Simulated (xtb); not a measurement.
# CH7BrPSi+ (SMILES C[Si@@H]([P@H3+])Br) at GFN1-xTB

Aim: the energy change on altering one bond length of CH7BrPSi+ at GFN1-xTB, from 2 runs. 

The calculation is run with xtb 6.7.1.

3 further runs of the same task are left out: 3 set aside as unsound or not needed.

**1. The structure to begin with**

CH7BrPSi+ has 11 atoms, charge +1, and is taken as a singlet. As SMILES, `C[Si@@H]([P@H3+])Br`. The coordinates come from a GFN2-xTB relaxation.

Bond lengths: C1–Si2 1.884 Å, Si2–P3 2.388 Å, Si2–Br4 2.205 Å, C1–H5 1.089 Å, C1–H6 1.091 Å, C1–H7 1.089 Å, Si2–H8 1.453 Å, P3–H9 1.377 Å, P3–H10 1.377 Å, P3–H11 1.378 Å. Some angles: C1–Si2–P3 102.3°, C1–Si2–Br4 114.6°, P3–Si2–Br4 100.8°, C1–Si2–H8 122.8°, P3–Si2–H8 100.6°, Br4–Si2–H8 111.4°, Si2–C1–H5 112.2°, Si2–C1–H6 111.4°, Si2–C1–H7 110.9°, Si2–P3–H9 117.2°.

**2. Energy and gradient at GFN1-xTB**

File input.inp:

```
$chrg 1
$spin 0
$end
```

File mol.coord:

```
$coord
     -1.256100955039      0.855705783753      2.903847649406  c
     -0.651048444456     -1.717836636330      0.518654232165  si
      1.184253567780      0.563780892021     -2.915677334946  p
      2.472895606685     -4.293060912664      1.501330714231  br
     -2.524863075112      2.304407625414      2.179931365585  h
      0.498547546199      1.772015084323      3.481518028443  h
     -2.118742033669      0.088495874416      4.606698757568  h
     -2.674151438958     -3.044745629258     -0.781420649794  h
      3.399617298202      1.845657711399     -2.445702447752  h
     -0.223667984111      2.441053721485     -4.042294255926  h
      1.893259912479     -0.815435720037     -5.006886058980  h
$end
```

Launch:

```sh
$ xtb mol.coord -I input.inp --grad --gfn 1 -P 1 > run.log
```

Output:

```text
* xtb version 6.7.1
[...]
          :  # basis functions                  48          :
[...]
          :  # electrons                        26          :
[...]
          :  Hamiltonian                  GFN1-xTB          :
[...]
          :  net charge                          1          :
          :  unpaired electrons                  0          :
[...]
   *** convergence criteria satisfied after 12 iterations ***
[...]
         ::                     SUMMARY                     ::
         :::::::::::::::::::::::::::::::::::::::::::::::::::::
         :: total energy             -13.892392804785 Eh    ::
         :: gradient norm              0.023149764027 Eh/a0 ::
         :: HOMO-LUMO gap              5.398720580172 eV    ::
         ::.................................................::
         :: SCC energy               -14.013989447436 Eh    ::
         :: -> electrostatic           0.092514440116 Eh    ::
         :: repulsion energy           0.126343861062 Eh    ::
         :: dispersion energy         -0.004747213407 Eh    ::
         :: halogen bond corr.        -0.000000005003 Eh    ::
         :: add. restraining           0.000000000000 Eh    ::
         :: total charge               1.000000000000 e     ::
         :::::::::::::::::::::::::::::::::::::::::::::::::::::
[...]
        13        2.0000           -0.6190669             -16.8457 (HOMO)
        14                         -0.4206676             -11.4469 (LUMO)
[...]
     #   Z sym  total        # sym  WBO       # sym  WBO       # sym  WBO
 ---------------------------------------------------------------------------
     1   6 c    3.979 --     2 si   1.085     5 h    0.928     6 h    0.919
                             7 h    0.917
     2  14 si   4.389 --     4 br   1.453     1 c    1.085     8 h    0.885
                             3 p    0.670
     3  15 p    3.510 --    10 h    0.909    11 h    0.907     9 h    0.906
                             2 si   0.670
     4  35 br   1.586 --     2 si   1.453
     5   1 h    0.991 --     1 c    0.928
     6   1 h    0.991 --     1 c    0.919
     7   1 h    0.986 --     1 c    0.917
     8   1 h    0.993 --     2 si   0.885
     9   1 h    0.977 --     3 p    0.906
    10   1 h    0.978 --     3 p    0.909
[...]
          | TOTAL ENERGY              -13.892392804785 Eh   |
          | GRADIENT NORM               0.023149764027 Eh/α |
          | HOMO-LUMO GAP               5.398720580172 eV   |
           -------------------------------------------------
[...]
```

Standard error:

```text
normal termination of xtb
```

Wall time 0.05 s (1 thread of Intel Xeon Platinum 8259CL at 2.50GHz (Skylake/Cascade Lake), shared host).

**3. The distorted shape, same level**

File .CHRG:

```
1
```

File .UHF:

```
0
```

File geom.xyz:

```xyz
11

C     -1.49125     1.13419     1.27665
Si    -1.17107    -0.22767     0.01446
P     -0.19987     0.97971    -1.80291
Br     1.30860    -2.27179     0.79447
H     -2.16265     1.90081     0.89357
H     -0.56273     1.61908     1.58234
H     -1.94774     0.72820     2.17776
H     -2.24165    -0.92984    -0.67351
H      0.97245     1.65805    -1.55421
H     -0.94491     1.97312    -2.39909
H      0.17532     0.24986    -2.90953
```

Launch:

```sh
$ xtb geom.xyz --json --gfn 1 --grad | tee geom.out
```

Output:

```text
* xtb version 6.7.1
[...]
          :  # basis functions                  48          :
[...]
          :  # electrons                        26          :
[...]
          :  Hamiltonian                  GFN1-xTB          :
[...]
          :  net charge                          1          :
          :  unpaired electrons                  0          :
[...]
   *** convergence criteria satisfied after 16 iterations ***
[...]
         ::                     SUMMARY                     ::
         :::::::::::::::::::::::::::::::::::::::::::::::::::::
         :: total energy             -13.762673186415 Eh    ::
         :: gradient norm              0.078957067866 Eh/a0 ::
         :: HOMO-LUMO gap              1.216911694112 eV    ::
         ::.................................................::
         :: SCC energy               -13.864916129237 Eh    ::
         :: -> electrostatic           0.102775924236 Eh    ::
         :: repulsion energy           0.106857893999 Eh    ::
         :: dispersion energy         -0.004614950955 Eh    ::
         :: halogen bond corr.        -0.000000000221 Eh    ::
         :: add. restraining           0.000000000000 Eh    ::
         :: total charge               1.000000000099 e     ::
         :::::::::::::::::::::::::::::::::::::::::::::::::::::
[...]
        13        2.0000           -0.5366629             -14.6033 (HOMO)
        14                         -0.4919422             -13.3864 (LUMO)
[...]
     #   Z sym  total        # sym  WBO       # sym  WBO       # sym  WBO
 ---------------------------------------------------------------------------
     1   6 C    3.986 --     2 Si   1.071     6 H    0.914     7 H    0.914
                             5 H    0.912
     2  14 Si   3.851 --     1 C    1.071     4 Br   0.885     8 H    0.849
                             3 P    0.716
     3  15 P    3.574 --    11 H    0.903     9 H    0.902    10 H    0.895
                             2 Si   0.716
     4  35 Br   1.106 --     2 Si   0.885
     5   1 H    0.983 --     1 C    0.912
     6   1 H    0.990 --     1 C    0.914
     7   1 H    0.985 --     1 C    0.914
     8   1 H    1.000 --     2 Si   0.849
     9   1 H    0.975 --     3 P    0.902
    10   1 H    0.962 --     3 P    0.895
[...]
          | TOTAL ENERGY              -13.762673186415 Eh   |
          | GRADIENT NORM               0.078957067866 Eh/α |
          | HOMO-LUMO GAP               1.216911694112 eV   |
           -------------------------------------------------
[...]
```

Standard error:

```text
normal termination of xtb
```

Wall time 0.054 s (1 thread of Intel Xeon Platinum 8259CL at 2.50GHz (Skylake/Cascade Lake), shared host).

**4. Results**

Level: GFN1-xTB.

| quantity | value |
| --- | --- |
| first shape: total energy | -13.89239 Eh |
| first shape: HOMO energy | -16.85 eV |
| first shape: LUMO energy | -11.45 eV |
| first shape: HOMO–LUMO gap | 5.40 eV |
| first shape: dispersion energy | -12.46 kJ/mol |
| first shape: largest force on an atom | 0.618 eV/Å |
| distorted shape: total energy | -13.76267 Eh |
| distorted shape: HOMO energy | -14.60 eV |
| distorted shape: LUMO energy | -13.39 eV |
| distorted shape: HOMO–LUMO gap | 1.22 eV |
| distorted shape: dispersion energy | -12.12 kJ/mol |
| distorted shape: largest force on an atom | 2.954 eV/Å |
| energy change with the Si2–Br4 bond stretched from 2.205 to 3.307 Å | 3.530 eV |

In words: With the Si2–Br4 bond stretched from 2.205 to 3.307 Å the energy rises by 3.53 eV (341 kJ/mol). The first shape isn't relaxed at this level, so the change isn't measured from a minimum. The largest force (first shape) is 0.62 eV/Å: the shape isn't a stationary point for this species at this level. Mulliken charges (distorted shape) run from -0.16 on C1 to +0.49 on Si2.
